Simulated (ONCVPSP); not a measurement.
**An ONCV potential for Cu, from input to tests**

Do these settings give a usable potential? It is generated, then checked for transferability, scattering, ghosts and hardness.

Method: ONCVPSP 4.0.1.1 (patched build), PBE, scalar-relativistic.

## 1. The atom and the settings

Typed settings, in words:

* element: copper (Cu, Z = 29)
* type: optimised norm-conserving Vanderbilt (ONCV)
* frozen core: [Ne]
* valence charge: 19
* reference configuration: 3s2 3p6 3d10 4s1
* partial waves: 3s+4s: rc 1.40 bohr, ncon 3, nbas 6, qcut 8.3 1/bohr, 2 projectors; 3p: rc 0.75 bohr, ncon 5, nbas 8, qcut 12.1 1/bohr, 2 projectors, debl 0.3 Ha; 3d: rc 1.00 bohr, ncon 5, nbas 10, qcut 18 1/bohr, 2 projectors, debl 0.5 Ha
* local potential: polynomial inside 0.75 bohr (lpopt 3, dvloc0 6 Ha)
* core correction: not asked for

The nodes and maxima of the atom's own shells, from an earlier all-electron run, set the scale for the radii.

All-electron outer shells of the reference configuration (PBE, scalar-relativistic, ld1.x):

```
shell  level (eV)  outermost node (bohr)  outermost maximum (bohr)
   2p     -916.98                      –                      0.16
   3s     -114.70                   0.29                      0.61
   3p      -72.14                   0.26                      0.62
   3d       -5.04                      –                      0.60
   4s       -4.61                   0.89                      2.27
   4p       -0.70                   0.97                      3.65
```

## 2. Generation

Cu.dat reads:

```
# ATOM AND REFERENCE CONFIGURATION
# atsym  z   nc   nv     iexc    psfile
  Cu 29.00    3    4        4      upf
#
#   n    l    f
    1    0    2.00
    2    0    2.00
    2    1    6.00
    3    0    2.00
    3    1    6.00
    3    2   10.00
    4    0    1.00
#
# PSEUDOPOTENTIAL AND OPTIMIZATION
# lmax
    2
#
#   l,   rc,      ep,       ncon, nbas, qcut
    0    1.40    0.00    3    6    8.30
    1    0.75    0.00    5    8   12.10
    2    1.00    0.00    5   10   18.00
#
# LOCAL POTENTIAL
# lloc, lpopt,  rc(5),   dvloc0
    4    3    0.75    6.00
#
# VANDERBILT-KLEINMAN-BYLANDER PROJECTORs
# l, nproj, debl
    0    2    0.80
    1    2    0.30
    2    2    0.50
#
# MODEL CORE CHARGE
# icmod, fcfact, rcfact
    0    0.00    0.00
#
# LOG DERIVATIVE ANALYSIS
# epsh1, epsh2, depsh
   -6.00    5.00    0.04
#
# OUTPUT GRID
# rlmax, drl
    6.00    0.01
#
# TEST CONFIGURATIONS
# ncnf
    4
# nvcnf
#   n    l    f
    4
    3    0    2.00
    3    1    6.00
    3    2   10.00
    4    0    0.00
#
    4
    3    0    2.00
    3    1    6.00
    3    2    9.00
    4    0    0.00
#
    4
    3    0    2.00
    3    1    6.00
    3    2    8.00
    4    0    0.00
#
    5
    3    0    2.00
    3    1    6.00
    3    2   10.00
    4    0    0.00
    4    1    1.00
#
```

The run is started by

```console
$ oncvpsp.x < Cu.dat > Cu.out
```

What the program wrote to Cu.out (without the consistency checks and plot data):

```text
ONCVPSP  (Optimized Norm-Conservinng Vanderbilt PSeudopotential)
scalar-relativistic version 4.0.1.1, modified

#   n    l    f        energy (Ha)
    1    0    2.00    -3.2527452E+02
    2    0    2.00    -3.9045224E+01
    2    1    6.00    -3.3698282E+01
    3    0    2.00    -4.2152924E+00
    3    1    6.00    -2.6512387E+00
    3    2   10.00    -1.8516466E-01
    4    0    1.00    -1.6941097E-01

Reference configufation results
  iterations    31
  all-electron total energy (Ha)   -1.65484922D+03

Begin loop to  construct optimized pseudo wave functions
and semi-local pseudopoentials for all angular momenta

Calculating optimized projector #   1

 for l=   0

    Fraction of norm inside rc  0.981178
    Optimizing pswf for qcut=   8.31 a_B^-1,  ecut=  34.49 Ha
    Residual kinetic energy error=  8.51D-07 Ha

    Energy error per electron        Cutoff
         Ha          eV             Ha
         0.01000     0.27211       13.45
         0.00100     0.02721       17.40
         0.00010     0.00272       20.65
         0.00001     0.00027       23.24

Calculating optimized projector #   2

 for l=   0

    Fraction of norm inside rc  0.056748
    Optimizing pswf for qcut=   8.31 a_B^-1,  ecut=  34.49 Ha
    Residual kinetic energy error=  1.72D-06 Ha

    Energy error per electron        Cutoff
         Ha          eV             Ha
         0.01000     0.27211        8.79
         0.00100     0.02721       12.66
         0.00010     0.00272       16.72
         0.00001     0.00027       29.31

WARNING wellstate: negative energy specified for n= 4 l=  1
WARNING scattering state with energy  0.25000000
WARNING will be used for the first projector

   Wellstate for l =  1  n =  4
     eigenvalue =   0.2500
     asymptotic potential =   0.7500
     half-point radius =  3.6253

Calculating optimized projector #   1

 for l=   1

    Fraction of norm inside rc  0.561311
    Optimizing pswf for qcut=  12.08 a_B^-1,  ecut=  72.93 Ha
    Residual kinetic energy error=  2.85D-03 Ha

    Energy error per electron        Cutoff
         Ha          eV             Ha
         0.01000     0.27211       35.98
         0.00100     0.02721      141.53
         0.00010     0.00272      309.87
         0.00001     0.00027      360.03

Calculating optimized projector #   2

 for l=   1

    Fraction of norm inside rc  0.029806
    Optimizing pswf for qcut=  12.08 a_B^-1,  ecut=  72.93 Ha
    Residual kinetic energy error=  1.94D-04 Ha

    Energy error per electron        Cutoff
         Ha          eV             Ha
         0.01000     0.27211       24.35
         0.00100     0.02721       35.24
         0.00010     0.00272       84.37
         0.00001     0.00027      378.52

   Wellstate for l =  2  n =  4
     eigenvalue =   0.3148
     asymptotic potential =   0.8148
     half-point radius =  6.8294

Calculating optimized projector #   1

 for l=   2

    Fraction of norm inside rc  0.597263
    Optimizing pswf for qcut=  18.00 a_B^-1,  ecut= 162.02 Ha
    Residual kinetic energy error=  2.43D-05 Ha

    Energy error per electron        Cutoff
         Ha          eV             Ha
         0.01000     0.27211       95.63
         0.00100     0.02721      116.17
         0.00010     0.00272      134.32

Calculating optimized projector #   2

 for l=   2

    Fraction of norm inside rc  0.039293
    Optimizing pswf for qcut=  18.00 a_B^-1,  ecut= 162.02 Ha
    Residual kinetic energy error=  2.20D-08 Ha

    Energy error per electron        Cutoff
         Ha          eV             Ha
         0.01000     0.27211       68.40
         0.00100     0.02721       94.29
         0.00010     0.00272      115.22
         0.00001     0.00027      132.00

Construct Vanderbilt / Kleinmman-Bylander projectors

B matrix Hermiticity error, ll=   0
   1   2    4.1653E-04

  Orthonormal projector coefficients  7.0380E+00  1.8645E+00

B matrix Hermiticity error, ll=   1
   1   2    3.5255E-04

  Orthonormal projector coefficients  2.4373E+01 -1.6689E+00

B matrix Hermiticity error, ll=   2
   1   2    3.8577E-05

  Orthonormal projector coefficients -2.3310E+01 -5.3571E+00

Pseudoatom total energy -197.178856

Diagnostic tests using Vanderbilt-Kleinman-Bylander pseudopotentials
  1 or more projectors used as specified by nproj input data

   l    rcore       rmatch      e in        delta e   norm test  slope test

   0   1.4020244   1.4445929  -4.2152924   0.0000080   1.0002511   1.0002201
   0   1.4020244   1.4445929  -0.1694110   0.0000052   1.0000426   1.0000141

   1   0.7526024   0.7754530  -2.6512387  -0.0000617   1.0002275   1.0003342
   1   0.7526024   0.7754530   0.2500000   0.0000659   1.0005180   1.0005180

   2   1.0029254   1.0333764  -0.1851647  -0.0000049   1.0001418   1.0001393
   2   1.0029254   1.0333764   0.3148353  -0.0000099   1.0002678   1.0002678

 Testing for bound ghosts
   n   l    E NL Schr. Eq   E Basis Diag.   E Cutoff

   1   0       -4.215284       -4.215129     65.73
   2   0       -0.169406       -0.069438     65.73

   2   1       -2.651300       -2.642213    532.94

   3   2       -0.185170       -0.160289    550.67

 Testing for highly-localized positive-energy ghosts
       l    <radius>/rc     E Basis Diag.   E Cutoff

Test configuration 0

   n   l     f        eae           eps        diff
   1   0  2.0000 -325.27451999
   2   0  2.0000  -39.04522397
   2   1  6.0000  -33.69828223
   3   0  2.0000   -4.21529237   -4.21528437    8.00D-06
   3   1  6.0000   -2.65123870   -2.65130044   -6.17D-05
   3   2 10.0000   -0.18516466   -0.18516957   -4.91D-06
   4   0  1.0000   -0.16941097   -0.16940573    5.24D-06

    Total energies and differences
      AE_ref= -1.65484922D+03  AE_tst= -1.65484922D+03  dif=  0.00D+00
      PS_ref= -1.97178856D+02  PS_tst= -1.97178856D+02  dif=  0.00D+00
      PSP excitation error=  0.00D+00

Test configuration 1

   n   l     f        eae           eps        diff
   1   0  2.0000 -325.59186900
   2   0  2.0000  -39.35290449
   2   1  6.0000  -34.00678728
   3   0  2.0000   -4.53200588   -4.53082812    1.18D-03
   3   1  6.0000   -2.96913099   -2.96884883    2.82D-04
   3   2 10.0000   -0.50194273   -0.50196106   -1.83D-05

    Total energies and differences
      AE_ref= -1.65484922D+03  AE_tst= -1.65454971D+03  dif=  3.00D-01
      PS_ref= -1.97178856D+02  PS_tst= -1.96879421D+02  dif=  2.99D-01
      PSP excitation error=  7.78D-05

Test configuration 2

   n   l     f        eae           eps        diff
   1   0  2.0000 -326.21755518
   2   0  2.0000  -39.99094519
   2   1  6.0000  -34.64342349
   3   0  2.0000   -5.15541721   -5.15572901   -3.12D-04
   3   1  6.0000   -3.58743895   -3.58763418   -1.95D-04
   3   2  9.0000   -1.08881248   -1.08889593   -8.34D-05

    Total energies and differences
      AE_ref= -1.65484922D+03  AE_tst= -1.65376575D+03  dif=  1.08D+00
      PS_ref= -1.97178856D+02  PS_tst= -1.96095350D+02  dif=  1.08D+00
      PSP excitation error= -3.73D-05

Test configuration 3

psatom: WARNING lschvkbb convergence error n,l,iter=   3   2   3
ea(ii),et,emin,emax -1.851696E-01 -2.036865E-01 -2.036865E-01 -2.036865E-01
run_config: WARNING for fully non-local PS atom, stg. 1
 WARNING no output for configuration 4

Test configuration 4

   n   l     f        eae           eps        diff
   1   0  2.0000 -325.35257577
   2   0  2.0000  -39.11764987
   2   1  6.0000  -33.77112875
   3   0  2.0000   -4.29346797   -4.29276905    6.99D-04
   3   1  6.0000   -2.73003682   -2.72990448    1.32D-04
   3   2 10.0000   -0.26287165   -0.26289632   -2.47D-05
   4   1  1.0000   -0.06302347   -0.06301359    9.88D-06

    Total energies and differences
      AE_ref= -1.65484922D+03  AE_tst= -1.65469714D+03  dif=  1.52D-01
      PS_ref= -1.97178856D+02  PS_tst= -1.97026824D+02  dif=  1.52D-01
      PSP excitation error=  4.98D-05
```

Run time: 6.3 s. Hardware: 1 thread of Neoverse-N1, shared host.

The projector energies used in the p channel were -2.651, 0.250 Ha; the program set a typed value aside.

All-electron and pseudo partial waves u(r) = r·R(r), from the program's wave files:

| r (bohr) | 3p AE | 3p PS | 3s AE | 3s PS |
| --- | --- | --- | --- | --- |
| 0.070 | -0.4811 | 0.0379 | -0.0317 | 0.2353 |
| 0.140 | -0.6386 | 0.1514 | -0.6702 | 0.4602 |
| 0.210 | -0.3337 | 0.3278 | -0.5603 | 0.6651 |
| 0.280 | 0.1370 | 0.5379 | -0.0636 | 0.8416 |
| 0.350 | 0.5774 | 0.7552 | 0.4759 | 0.9839 |
| 0.420 | 0.9084 | 0.9600 | 0.8999 | 1.0878 |
| 0.490 | 1.1174 | 1.1244 | 1.1687 | 1.1522 |
| 0.560 | 1.2209 | 1.2206 | 1.2983 | 1.1785 |
| 0.630 | 1.2440 | 1.2437 | 1.3216 | 1.1697 |
| 0.700 | 1.2116 | 1.2113 | 1.2735 | 1.1307 |
| 0.770 | 1.1444 | 1.1441 | 1.1826 | 1.0678 |
| 0.840 | 1.0574 | 1.0571 | 1.0698 | 0.9873 |
| 0.910 | 0.9615 | 0.9613 | 0.9493 | 0.8957 |
| 0.980 | 0.8639 | 0.8637 | 0.8304 | 0.7989 |
| 1.050 | 0.7690 | 0.7689 | 0.7183 | 0.7019 |
| 1.120 | 0.6798 | 0.6796 | 0.6160 | 0.6087 |
| 1.190 | 0.5974 | 0.5973 | 0.5246 | 0.5220 |
| 1.260 | 0.5228 | 0.5226 | 0.4443 | 0.4436 |
| 1.330 | 0.4557 | 0.4556 | 0.3745 | 0.3744 |
| 1.400 | 0.3961 | 0.3960 | 0.3146 | 0.3145 |
| 1.470 | 0.3434 | 0.3434 | 0.2634 | 0.2633 |
| 1.540 | 0.2971 | 0.2971 | 0.2200 | 0.2199 |
| 1.610 | 0.2566 | 0.2566 | 0.1832 | 0.1832 |
| 1.680 | 0.2213 | 0.2213 | 0.1524 | 0.1523 |
| 1.750 | 0.1907 | 0.1906 | 0.1265 | 0.1264 |
| 1.820 | 0.1641 | 0.1640 | 0.1049 | 0.1048 |

## 3. The configuration tests of the same run

1 test gave no usable energy difference (3s2 3p6 3d8 4s0).

The tests as a table, with energies relative to 3s2 3p6 3d10 4s1.

| valence configuration | charge | ΔE all-electron (eV) | error AE − PS (meV) |
| --- | --- | --- | --- |
| 3s2 3p6 3d10 4s0 | +1 | 8.150 | +2.1 |
| 3s2 3p6 3d9 4s0 | +2 | 29.483 | -1.0 |
| 3s2 3p6 3d10 4s0 4p1 | 0 | 4.138 | +1.4 |

## 4. Does it scatter like the atom?

Taken from the files of the generation run. The phase is arctan(r·R′/R) of the radial function R, unwrapped, with energies in Ha. A pole is an energy at which the radial function vanishes at the test radius. The pseudo phase is shifted by a multiple of π to meet the all-electron one at the reference energy. Levels narrower than the energy grid can be missing from the poles. The last column is the largest difference on the grid between −0.5 and +0.5 Ha.

```tsv
channel	radius (bohr)	reference (Ha)	poles AE	poles PS	window around the reference with phases within 0.05 rad (Ha)	largest difference near zero (rad)
s	1.42	-0.17	-3.97	-3.97	the whole range	0.000
p	0.76	-2.65	none	none	the whole range	0.000
d	1.01	-0.19	1.93	1.93	the whole range	0.000
```

Phases (rad) along the scan:

| E (Ha) | s AE | s PS | d AE | d PS |
| --- | --- | --- | --- | --- |
| -5.96 | 1.212 | 1.212 | 1.156 | 1.156 |
| -5.40 | 1.122 | 1.122 | 1.121 | 1.121 |
| -4.84 | 0.797 | 0.797 | 1.078 | 1.078 |
| -4.28 | -1.249 | -1.249 | 1.022 | 1.022 |
| -3.72 | -1.675 | -1.675 | 0.944 | 0.944 |
| -3.16 | -1.792 | -1.792 | 0.833 | 0.833 |
| -2.60 | -1.869 | -1.869 | 0.661 | 0.661 |
| -2.04 | -1.944 | -1.944 | 0.381 | 0.381 |
| -1.48 | -2.035 | -2.035 | -0.058 | -0.058 |
| -0.92 | -2.163 | -2.163 | -0.572 | -0.572 |
| -0.36 | -2.365 | -2.365 | -0.966 | -0.966 |
| 0.20 | -2.711 | -2.711 | -1.213 | -1.213 |
| 0.76 | -3.242 | -3.242 | -1.371 | -1.371 |
| 1.32 | -3.764 | -3.766 | -1.480 | -1.480 |
| 1.88 | -4.098 | -4.100 | -1.564 | -1.564 |
| 2.44 | -4.291 | -4.293 | -1.633 | -1.633 |
| 3.00 | -4.410 | -4.413 | -1.696 | -1.696 |
| 3.56 | -4.491 | -4.494 | -1.758 | -1.758 |
| 4.12 | -4.549 | -4.553 | -1.823 | -1.823 |
| 4.68 | -4.593 | -4.598 | -1.897 | -1.897 |

## 5. Convergence and ghost test

Read off the output, the cutoffs (Ha) at which the residual kinetic energy of the hardest occupied pseudo-wave falls to 1 and 0.1 mHa per electron: 142 Ha and 310 Ha.

The program's own ghost test: no bound ghost flagged; no localised positive-energy state flagged.

Cutoff (Ha) at which the first wave of each channel reaches a given error (Ha per electron):

| error | s | p | d |
| --- | --- | --- | --- |
| 1.0e-02 | 13.5 | 36.0 | 95.6 |
| 3.2e-03 | 15.6 | 71.0 | 106.5 |
| 1.0e-03 | 17.4 | 141.5 | 116.2 |
| 3.2e-04 | 19.1 | 269.3 | 125.1 |
| 1.0e-04 | 20.6 | 309.9 | 134.3 |
| 3.2e-05 | 21.9 | 338.2 | 149.0 |

## 6. Results

| quantity | value |
| --- | --- |
| cutoffs for 1 and 0.1 mHa per electron, occupied waves | 142 Ha and 310 Ha |
| bound ghosts | none found |
| GHOST(+) flags | none at low energy |
| largest test error (AE − PS) | +2.1 meV, for 3s2 3p6 3d10 4s0 (1 test unsolved) |
| largest phase difference near zero energy, channels read | 0.000 rad |
| projector energies reset by the program | p: -2.651, 0.250 Ha |

**Reading.** The worst unpolarised test, 3s2 3p6 3d10 4s0, is off by 2.1 meV on 8.2 eV; by total energies transferability rates as very good where solved. Of the tests 1 gave no usable energy difference, which is a warning in itself. It counts as very hard, with 142 Ha needed at the looser tolerance. At the looser tolerance the 3p wave is the slowest; 3d needs 116 Ha. The program's ghost test flags no bound state. Near zero energy the phases of the channels with partial waves agree within 0.001 rad. These are tests on the free atom; a crystal test is still owed.
